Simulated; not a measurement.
# CH4Br2Si: atomisation energy in Python

How much energy holds CH4Br2Si together? A script is to give an atomisation energy; the system is CH4Br2Si. SMILES: BrC[SiH2]Br.

All numbers are computed with the Python package of the program. Level of theory: MP2/def2-TZVP.

### 1 The structure

Bond lengths: Br1–C2 1.927 Å, C2–Si3 1.808 Å, Si3–Br4 2.188 Å, C2–H5 1.080 Å, C2–H6 1.093 Å, Si3–H7 1.537 Å, Si3–H8 1.525 Å. Angles: Br1–C2–Si3 109.0°, Br1–C2–H5 106.5°, Br1–C2–H6 106.4°, Si3–C2–H5 112.9°, Si3–C2–H6 112.7°, H5–C2–H6 108.9°, C2–Si3–Br4 111.9°, C2–Si3–H7 112.2°, C2–Si3–H8 113.5°, Br4–Si3–H7 106.2°, Br4–Si3–H8 107.4°, H7–Si3–H8 105.2°.

No structure file is read: the coordinates are typed or built in the script.

### 2 Script

The input, tae_ch4br2si.py:

```python
# -*- coding: utf-8 -*-
"""Atomisation energy of CH4Br2Si at the given geometry."""

from collections import Counter

import dft as az


def single_point(molecule, charge=0, unpaired=0):
    calc = (
        molecule.calculation()
        .basis(gaussian="def2-TZVP")
        .correlation("mp2")
    )
    if charge:
        calc = calc.charge(charge)
    if unpaired:
        calc = calc.spin("collinear", total=unpaired)
    report = calc.run(threads=1, backend="cpu").report
    if report["published_state_doubts"]:
        print("  doubts:", report["published_state_doubts"])
    return report["free_energy_ev"]

mol = (
    az.Crystal.molecule()
    .atom("Br", (-0.3895, 2.2129, 0.8061))
    .atom("C", (-0.8271, 0.4337, 0.2083))
    .atom("Si", (0.6992, -0.4364, -0.2203))
    .atom("Br", (0.3117, -2.4897, -0.8682))
    .atom("H", (-1.367, -0.0376, 1.0158))
    .atom("H", (-1.4991, 0.552, -0.6459))
    .atom("H", (1.6645, -0.5391, 0.9718))
    .atom("H", (1.4994, 0.2472, -1.3234))
)

# unpaired electrons of the ground-state atoms
unpaired = {"Br": 1, "C": 2, "Si": 2, "H": 1}
counts = Counter(site.symbol for site in mol.cartesian_sites)
atom_energy = {s: single_point(az.Crystal.molecule().atom(s, (0, 0, 0)), 0, unpaired[s]) for s in counts}
whole = single_point(mol, 0, 0)
for s, e in atom_energy.items():
    print(f"{s:2s} x{counts[s]}  {e:14.5f} eV")
print(f"CH4Br2Si: {whole:.5f} eV")
split = sum(counts[s] * e for s, e in atom_energy.items()) - whole
print(f"atomisation energy (no zero-point term): {96.485332 * split:.1f} kJ/mol, {split / sum(counts.values()):.3f} eV an atom")
```

### 3 The calls as engine input

The engine receives this input (first run):

```yaml
crystal:
  periodic: [false, false, false]
  atoms:
    - { symbol: Br, position_ang: [0.0, 0.0, 0.0] }
basis:
  gaussian:
    orbitals: def2-TZVP
magnetization:
  spin_polarized: true
  initial_magnetization: 1.0
correlation:
  method: mp2
```

### 4 Launch

Command:

```console
> python tae_ch4br2si.py
```

What it wrote:

```text
Br x2    -70005.19084 eV
C  x1     -1027.46354 eV
Si x1     -7861.52477 eV
H  x4       -13.60052 eV
CH4Br2Si: -148978.86377 eV
atomisation energy (no zero-point term): 2421.0 kJ/mol, 3.136 eV an atom
```

Wall time 11 s (1 thread of Arm Neoverse V1, shared host); peak memory 0.49 GiB.

### 5 What changed from run to run

The engine's inputs for some of the other runs:

Run 2, against run 1:

```diff
@@ -4 +4 @@
-    - { symbol: Br, position_ang: [0.0, 0.0, 0.0] }
+    - { symbol: C, position_ang: [0.0, 0.0, 0.0] }
@@ -10 +10 @@
-  initial_magnetization: 1.0
+  initial_magnetization: 2.0
```

Run 3, against run 1:

```diff
@@ -4 +4 @@
-    - { symbol: Br, position_ang: [0.0, 0.0, 0.0] }
+    - { symbol: Si, position_ang: [0.0, 0.0, 0.0] }
@@ -10 +10 @@
-  initial_magnetization: 1.0
+  initial_magnetization: 2.0
```

Run 4, against run 1:

```diff
@@ -4 +4 @@
-    - { symbol: Br, position_ang: [0.0, 0.0, 0.0] }
+    - { symbol: H, position_ang: [0.0, 0.0, 0.0] }
```

### 6 The runs side by side

The 5 runs, in the order started:

| run | system | unpaired or total moment | energy (eV) | <S²> | iterations in all | CPU time (s) |
| --- | --- | --- | --- | --- | --- | --- |
| 1 | Br | 1 | -70005.1908 | 0.76 | 40 | 0.52 |
| 2 | C | 2 | -1027.4635 | 2.01 | 31 | 0.08 |
| 3 | Si | 2 | -7861.5248 | 2.02 | 52 | 0.2 |
| 4 | H | 1 | -13.6005 | 0.75 | 10 | 0.02 |
| 5 | CH4Br2Si | not set | -148978.8638 | 0.00 | 14 | 9.4 |

Totals carry meaning only in balanced differences at one level of theory.

### 7 Results

| quantity | value |
| --- | --- |
| atomisation energy, no zero point | 2421.0 kJ/mol |
| runs compared | 5 |

Zero-point motion and spin-orbit terms of the atoms are left out, and both would lower it. 2421.0 kJ/mol from the electronic energies, without the zero-point term. Notes:
- The geometry is a force-field or estimated start, not a minimum of this method, and the basis set is short of its limit. All parts are taken at fixed geometry, without zero-point energy.
- The spin-orbit lowering of heavy atoms is left out.
